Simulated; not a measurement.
Write a Python script for the Python package of the program (0.2.0) that makes a geometry optimisation of CH7BOSi, SMILES CB(O)[SiH3]. Use: PBE0, cc-pVDZ basis, multiplicity 1, D4 dispersion.

```
atom    x (Å)    y (Å)    z (Å)
   C  -1.0207   1.0177   0.3792
   B  -0.3176  -0.3294   0.2223
   O  -0.8241  -1.4993   0.9347
  Si   1.3148  -0.4604  -0.9342
   H  -0.3680   1.8175   0.7516
   H  -1.4389   1.4047  -0.6279
   H  -1.9024   0.9560   1.0640
   H  -0.2688  -1.4591   1.8058
   H   2.4054  -0.8762  -0.0909
   H   1.5184   0.8364  -1.5237
   H   0.9675  -1.4650  -1.9602
```

`run_opt.py`:
```python
# -*- coding: utf-8 -*-
"""Relax the CH7BOSi molecule."""

import itertools

import dft as az
from ase.data import atomic_numbers, covalent_radii
import numpy as np

BASIS_SET = "cc-pVDZ"
XC = "PBE0"
VDW = "d4"


def main():
    geometry = (
        az.Crystal.molecule()
        .atom("C", [-1.0207, 1.0177, 0.3792])
        .atom("B", [-0.3176, -0.3294, 0.2223])
        .atom("O", [-0.8241, -1.4993, 0.9347])
        .atom("Si", [1.3148, -0.4604, -0.9342])
        .atom("H", [-0.368, 1.8175, 0.7516])
        .atom("H", [-1.4389, 1.4047, -0.6279])
        .atom("H", [-1.9024, 0.956, 1.064])
        .atom("H", [-0.2688, -1.4591, 1.8058])
        .atom("H", [2.4054, -0.8762, -0.0909])
        .atom("H", [1.5184, 0.8364, -1.5237])
        .atom("H", [0.9675, -1.465, -1.9602])
    )

    model = geometry.calculation().basis(gaussian=BASIS_SET).functional(XC, dispersion=VDW).accuracy("medium")
    symbols = [site.symbol for site in geometry.cartesian_sites]
    start = np.array([site.position_ang for site in geometry.cartesian_sites], dtype=float)
    r = model.relax(force_tolerance=0.005).run().report
    end = np.array(r["positions_ang"])

    for key in ("converged", "free_energy_ev", "reference_energy_ev", "n_frozen", "n_occupied", "n_virtual"):
        print(f"{key:22s} {r[key]}")

    # pairs closer than 1.2 times the sum of covalent radii, before or after
    radius = [covalent_radii[atomic_numbers[s]] for s in symbols]
    span = lambda where, i, j: np.linalg.norm(where[i] - where[j])
    bonded = [(i, j) for i, j in itertools.combinations(range(len(symbols)), 2) if min(span(start, i, j), span(end, i, j)) < 1.2 * (radius[i] + radius[j])]
    print("pair        before    after (A)")
    for i, j in bonded:
        print(f"{symbols[i]}{i}-{symbols[j]}{j}".ljust(10), f"{span(start, i, j):8.4f} {span(end, i, j):8.4f}")
    with open("ch7bosi_opt.xyz", "w") as handle:
        handle.write(f"{len(symbols)}\nrelaxed CH7BOSi\n")
        handle.writelines(f"{s:2s} {x:11.6f} {y:11.6f} {z:11.6f}\n" for s, (x, y, z) in zip(symbols, end))


if __name__ == "__main__":
    main()
```

Output of `python run_opt.py`:
```text
converged              True
free_energy_ev         -11745.599590348824
reference_energy_ev    -11745.441413307706
n_frozen               0
n_occupied             [20, 20]
n_virtual              [75, 75]
pair        before    after (A)
C0-B1        1.5276   1.5668
C0-H4        1.0974   1.1042
C0-H5        1.1571   1.1041
C0-H6        1.1181   1.1010
B1-O2        1.4604   1.3618
B1-Si3       2.0048   2.0495
O2-H7        1.0338   0.9648
Si3-H8       1.4399   1.5078
Si3-H9       1.4390   1.5034
Si3-H10      1.4773   1.5035
```

`ch7bosi_opt.xyz`, as written:
```text
11
relaxed CH7BOSi
C    -1.271983    1.016105    0.271640
B    -0.265548   -0.169898    0.459675
O    -0.456398   -0.994860    1.526168
Si    1.286974   -0.484521   -0.840754
H    -0.734837    1.980844    0.276045
H    -1.759217    0.957271   -0.717363
H    -2.051245    1.042425    1.048957
H     0.201111   -1.699049    1.576965
H     2.118293   -1.676494   -0.438840
H     2.205654    0.703947   -0.902946
H     0.792796   -0.732870   -2.238847
```

Notes:
- The settings weren't tested for convergence.
- The end point is the stationary point reached from this start; no frequency run checks that it is a minimum, and the basis set is modest.
- Total less reference energy is the dispersion correction.
- Hardware and time: 120 s on 1 thread of Arm Neoverse V1, on a shared host, peak memory 0.26 GiB.
